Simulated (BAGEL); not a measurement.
# triplet CH4S2Si at 6 levels

Aim: a comparison of 6 runs (UHF/STO-3G, UHF/3-21G, ROHF/6-31G*, UHF/6-31G*, ROHF/cc-pVDZ, UHF/cc-pVDZ) of triplet CH4S2Si. 

The results are computed with BAGEL 1.2.2.

18 further runs of the same task are left out: 18 set aside as unsound or not needed.

### 1 The molecule

CH4S2Si has 8 atoms, charge 0, and is taken as a triplet. As SMILES of the parent species, `CS[Si]S`. The shape is that of a PBE0-D4/def2-TZVP optimisation. This is one conformer, not always the lowest. That shape belongs to the parent species and isn't relaxed for this state.

Bond lengths: C1–S2 1.808 Å, S2–Si3 2.128 Å, Si3–S4 2.147 Å, C1–H5 1.090 Å, C1–H6 1.090 Å, C1–H7 1.090 Å, S4–H8 1.344 Å. Angles: C1–S2–Si3 113.2°, S2–Si3–S4 106.0°, S2–C1–H5 106.8°, S2–C1–H6 110.9°, S2–C1–H7 110.9°, Si3–S4–H8 102.9°, H5–C1–H6 108.8°, H5–C1–H7 108.8°, H6–C1–H7 110.5°.

### 2 The energy at UHF/STO-3G (density fitting with qzvpp-jkfit) (run 1)

calc.json

```json
{ "bagel": [

{
  "title": "molecule",
  "basis": "sto-3g",
  "df_basis": "qzvpp-jkfit",
  "angstrom": "true",
  "geometry": [
    { "atom": "C", "xyz": [      -0.071800,       1.051200,      -0.291200 ] },
    { "atom": "S", "xyz": [       0.162900,       0.625600,       1.450300 ] },
    { "atom": "Si", "xyz": [       0.299000,      -1.470800,       1.791100 ] },
    { "atom": "S", "xyz": [       0.104000,      -2.397700,      -0.136100 ] },
    { "atom": "H", "xyz": [      -0.129800,       2.138200,      -0.344500 ] },
    { "atom": "H", "xyz": [      -1.002100,       0.630000,      -0.672400 ] },
    { "atom": "H", "xyz": [       0.773400,       0.714000,      -0.891300 ] },
    { "atom": "H", "xyz": [      -0.043300,      -1.347400,      -0.961600 ] }
  ]
},

{ "title": "uhf", "nopen": 2 },

{ "title": "print", "file": "orbitals.molden", "orbitals": "true" }

]}
```

Run with:

```console
BAGEL_NUM_THREADS=1 BAGEL calc.json > calc.out
```

The log of the run:

```text
* using 1 threads per process

  ===============================================================
  ===============================================================

  *** Geometry ***

  { "atom" : "C", "xyz" : [     -0.135682,      1.986480,     -0.550288 ] },
  { "atom" : "S", "xyz" : [      0.307836,      1.182213,      2.740670 ] },
  { "atom" : "Si", "xyz" : [      0.565028,     -2.779409,      3.384688 ] },
[... 4 lines of this table left out ...]
  { "atom" : "H", "xyz" : [     -0.081825,     -2.546217,     -1.817161 ] },

  Number of auxiliary basis functions:      531

  Since a DF basis is specified, we compute 2- and 3-index integrals:
    o Being stored without compression. Storage requirement is 0.006 GB

  Number of basis functions:       36
  Number of electrons      :       56

    * METHOD: MOLECULE                             0.23

  *** Open-shell HF ***

  === Nuclear Repulsion ===
   253.6936813559

      * DIIS with orbital gradients will be used.

  === UHF iteration (sto-3g) ===
      0      -1111.54831226          0.01842943           0.07
      1      -1111.60472140          0.00506580           0.07
      2      -1111.61067189          0.00196881           0.07
[... 15 lines of this table left out ...]
     18      -1111.61301795          0.00000000           0.07
    * SCF iteration converged.

    * S^2 (UHF) is 2.0028

    * Permanent dipole moment:
           (   -0.049059,     0.115441,    -0.358341) a.u.

    * METHOD: UHF                                  1.45

    * METHOD: PRINT                                0.00

  ===============================================================
```

It took 1.8 s on 1 thread of Arm Neoverse V1, shared host.

### 3 The energy at UHF/3-21G (density fitting with qzvpp-jkfit) (run 2)

hf.json

```json
{ "bagel": [

{
  "title": "molecule",
  "basis": "3-21g",
  "df_basis": "qzvpp-jkfit",
  "angstrom": true,
  "geometry": [
    { "atom": "C", "xyz": [   -0.071800,    1.051200,   -0.291200 ] },
    { "atom": "S", "xyz": [    0.162900,    0.625600,    1.450300 ] },
    { "atom": "Si", "xyz": [    0.299000,   -1.470800,    1.791100 ] },
    { "atom": "S", "xyz": [    0.104000,   -2.397700,   -0.136100 ] },
    { "atom": "H", "xyz": [   -0.129800,    2.138200,   -0.344500 ] },
    { "atom": "H", "xyz": [   -1.002100,    0.630000,   -0.672400 ] },
    { "atom": "H", "xyz": [    0.773400,    0.714000,   -0.891300 ] },
    { "atom": "H", "xyz": [   -0.043300,   -1.347400,   -0.961600 ] }
  ]
},
{ "title": "uhf", "nopen": 2 },
{ "title": "print", "file": "orbitals.molden", "orbitals": true }

]}
```

Run with:

```console
BAGEL_NUM_THREADS=1 BAGEL hf.json > hf.out
```

The log of the run:

```text
* using 1 threads per process

  ===============================================================
  ===============================================================

  *** Geometry ***

  { "atom" : "C", "xyz" : [     -0.135682,      1.986480,     -0.550288 ] },
  { "atom" : "S", "xyz" : [      0.307836,      1.182213,      2.740670 ] },
  { "atom" : "Si", "xyz" : [      0.565028,     -2.779409,      3.384688 ] },
[... 4 lines of this table left out ...]
  { "atom" : "H", "xyz" : [     -0.081825,     -2.546217,     -1.817161 ] },

  Number of auxiliary basis functions:      531

  Since a DF basis is specified, we compute 2- and 3-index integrals:
    o Being stored without compression. Storage requirement is 0.013 GB

  Number of basis functions:       56
  Number of electrons      :       56

    * METHOD: MOLECULE                             0.23

  *** Open-shell HF ***

  === Nuclear Repulsion ===
   253.6936813559

      * DIIS with orbital gradients will be used.

  === UHF iteration (3-21g) ===
      0      -1118.36767486          0.02018249           0.11
      1      -1118.43261261          0.00552330           0.12
      2      -1118.44004218          0.00229210           0.12
[... 14 lines of this table left out ...]
     17      -1118.44260841          0.00000001           0.12
    * SCF iteration converged.

    * S^2 (UHF) is 2.0064

    * Permanent dipole moment:
           (    0.032326,    -0.326491,     0.140202) a.u.

    * METHOD: UHF                                  2.29

    * METHOD: PRINT                                0.01

  ===============================================================
```

It took 2.7 s on 1 thread of Arm Neoverse V1, shared host; peak memory 0.097 GiB.

Run 3 isn't shown in full; the table further down has it.

### 4 A single-point energy at UHF/6-31G(d) (density fitting with qzvpp-jkfit, spherical functions) (run 4)

calc.json

```json
{ "bagel": [

{
  "title": "molecule",
  "basis": "6-31gs.json",
  "df_basis": "qzvpp-jkfit",
  "angstrom": true,
  "geometry": [
    { "atom": "C", "xyz": [   -0.071800,    1.051200,   -0.291200 ] },
    { "atom": "S", "xyz": [    0.162900,    0.625600,    1.450300 ] },
    { "atom": "Si", "xyz": [    0.299000,   -1.470800,    1.791100 ] },
    { "atom": "S", "xyz": [    0.104000,   -2.397700,   -0.136100 ] },
    { "atom": "H", "xyz": [   -0.129800,    2.138200,   -0.344500 ] },
    { "atom": "H", "xyz": [   -1.002100,    0.630000,   -0.672400 ] },
    { "atom": "H", "xyz": [    0.773400,    0.714000,   -0.891300 ] },
    { "atom": "H", "xyz": [   -0.043300,   -1.347400,   -0.961600 ] }
  ]
},
{ "title": "uhf", "nopen": 2 },
{ "title": "print", "file": "orbitals.molden", "orbitals": true }

]}
```

The basis set 6-31G* is read from a file made from the Basis Set Exchange's data (not shown).

Run with:

```console
BAGEL_NUM_THREADS=1 BAGEL calc.json > calc.out
```

The log of the run:

```text
* using 1 threads per process

  ===============================================================
  ===============================================================

  *** Geometry ***

  { "atom" : "C", "xyz" : [     -0.135682,      1.986480,     -0.550288 ] },
  { "atom" : "S", "xyz" : [      0.307836,      1.182213,      2.740670 ] },
  { "atom" : "Si", "xyz" : [      0.565028,     -2.779409,      3.384688 ] },
[... 4 lines of this table left out ...]
  { "atom" : "H", "xyz" : [     -0.081825,     -2.546217,     -1.817161 ] },

  Number of auxiliary basis functions:      531

  Since a DF basis is specified, we compute 2- and 3-index integrals:
    o Being stored without compression. Storage requirement is 0.025 GB

  Number of basis functions:       76
  Number of electrons      :       56

    * METHOD: MOLECULE                             0.30

  *** Open-shell HF ***

  === Nuclear Repulsion ===
   253.6936813559

      * DIIS with orbital gradients will be used.

  === UHF iteration (6-31gs.json) ===
      0      -1123.97895609          0.01957866           0.18
      1      -1124.06248644          0.00731960           0.17
      2      -1124.07540437          0.00343490           0.16
[... 15 lines of this table left out ...]
     18      -1124.07948787          0.00000001           0.16
    * SCF iteration converged.

    * S^2 (UHF) is 2.0059

    * Permanent dipole moment:
           (    0.042583,    -0.296063,     0.235001) a.u.

    * METHOD: UHF                                  3.39

    * METHOD: PRINT                                0.02

  ===============================================================
```

Run time: 3.9 s. Hardware: 1 thread of Arm Neoverse V1, shared host; peak memory 0.12 GiB.

Run 5 isn't shown in full; the table further down has it.

### 5 A single-point energy at UHF/cc-pVDZ (density fitting with qzvpp-jkfit) (run 6)

input.json

```json
{ "bagel" : [

{
  "title" : "molecule",
  "basis" : "cc-pvdz.json",
  "df_basis" : "qzvpp-jkfit",
  "angstrom" : true,
  "geometry" : [
    { "atom" : "C", "xyz" : [   -0.071800,    1.051200,   -0.291200 ] },
    { "atom" : "S", "xyz" : [    0.162900,    0.625600,    1.450300 ] },
    { "atom" : "Si", "xyz" : [    0.299000,   -1.470800,    1.791100 ] },
    { "atom" : "S", "xyz" : [    0.104000,   -2.397700,   -0.136100 ] },
    { "atom" : "H", "xyz" : [   -0.129800,    2.138200,   -0.344500 ] },
    { "atom" : "H", "xyz" : [   -1.002100,    0.630000,   -0.672400 ] },
    { "atom" : "H", "xyz" : [    0.773400,    0.714000,   -0.891300 ] },
    { "atom" : "H", "xyz" : [   -0.043300,   -1.347400,   -0.961600 ] }
  ]
},
{ "title" : "uhf", "nopen" : 2 },
{ "title" : "print", "file" : "orbitals.molden", "orbitals" : true }

]}
```

The basis set cc-pVDZ is read from a file made from the Basis Set Exchange's data (not shown).

Run with:

```console
BAGEL_NUM_THREADS=1 BAGEL input.json > input.out
```

The log of the run:

```text
* using 1 threads per process

  ===============================================================
  ===============================================================

  *** Geometry ***

  { "atom" : "C", "xyz" : [     -0.135682,      1.986480,     -0.550288 ] },
  { "atom" : "S", "xyz" : [      0.307836,      1.182213,      2.740670 ] },
  { "atom" : "Si", "xyz" : [      0.565028,     -2.779409,      3.384688 ] },
[... 4 lines of this table left out ...]
  { "atom" : "H", "xyz" : [     -0.081825,     -2.546217,     -1.817161 ] },

  Number of auxiliary basis functions:      531

  Since a DF basis is specified, we compute 2- and 3-index integrals:
    o Being stored without compression. Storage requirement is 0.033 GB

  Number of basis functions:       88
  Number of electrons      :       56

    * METHOD: MOLECULE                             0.30

  *** Open-shell HF ***

  === Nuclear Repulsion ===
   253.6936813559

      * DIIS with orbital gradients will be used.

  === UHF iteration (cc-pvdz.json) ===
      0      -1124.03699502          0.01738343           0.20
      1      -1124.12602494          0.00684190           0.20
      2      -1124.14062733          0.00314107           0.20
[... 16 lines of this table left out ...]
     19      -1124.14565157          0.00000001           0.21
    * SCF iteration converged.

    * S^2 (UHF) is 2.0063

    * Permanent dipole moment:
           (    0.054899,    -0.330693,     0.322549) a.u.

    * METHOD: UHF                                  4.35

    * METHOD: PRINT                                0.02

  ===============================================================
```

It took 4.8 s on 1 thread of Arm Neoverse V1, shared host; peak memory 0.14 GiB.

### 6 The series

```
run                                                                level   energy (Eh)  dipole moment (D)   ⟨S²⟩  wall time
  1                        UHF/STO-3G (density fitting with qzvpp-jkfit)  -1111.613018               0.96  2.003      1.8 s
  2                         UHF/3-21G (density fitting with qzvpp-jkfit)  -1118.442608               0.91  2.006      2.7 s
  3  ROHF/6-31G* (density fitting with qzvpp-jkfit, spherical functions)  -1124.077481               0.94  2.000      3.6 s
  4   UHF/6-31G* (density fitting with qzvpp-jkfit, spherical functions)  -1124.079488               0.97  2.006      3.9 s
  5                      ROHF/cc-pVDZ (density fitting with qzvpp-jkfit)  -1124.143532               1.16  2.000      4.5 s
  6                       UHF/cc-pVDZ (density fitting with qzvpp-jkfit)  -1124.145652               1.18  2.006      4.8 s
```

### 7 Outcome

```
            quantity           value
 run 6: total energy  -1124.14565 Eh
run 6: dipole moment          1.18 D
         run 6: ⟨S²⟩           2.006
```

What this shows: The dipole moment (its size) runs from 0.91 D (UHF/3-21G) to 1.18 D (UHF/cc-pVDZ). In run 1 the basis is minimal, so the values are rough. All runs together took 21 s, the longest 4.8 s.
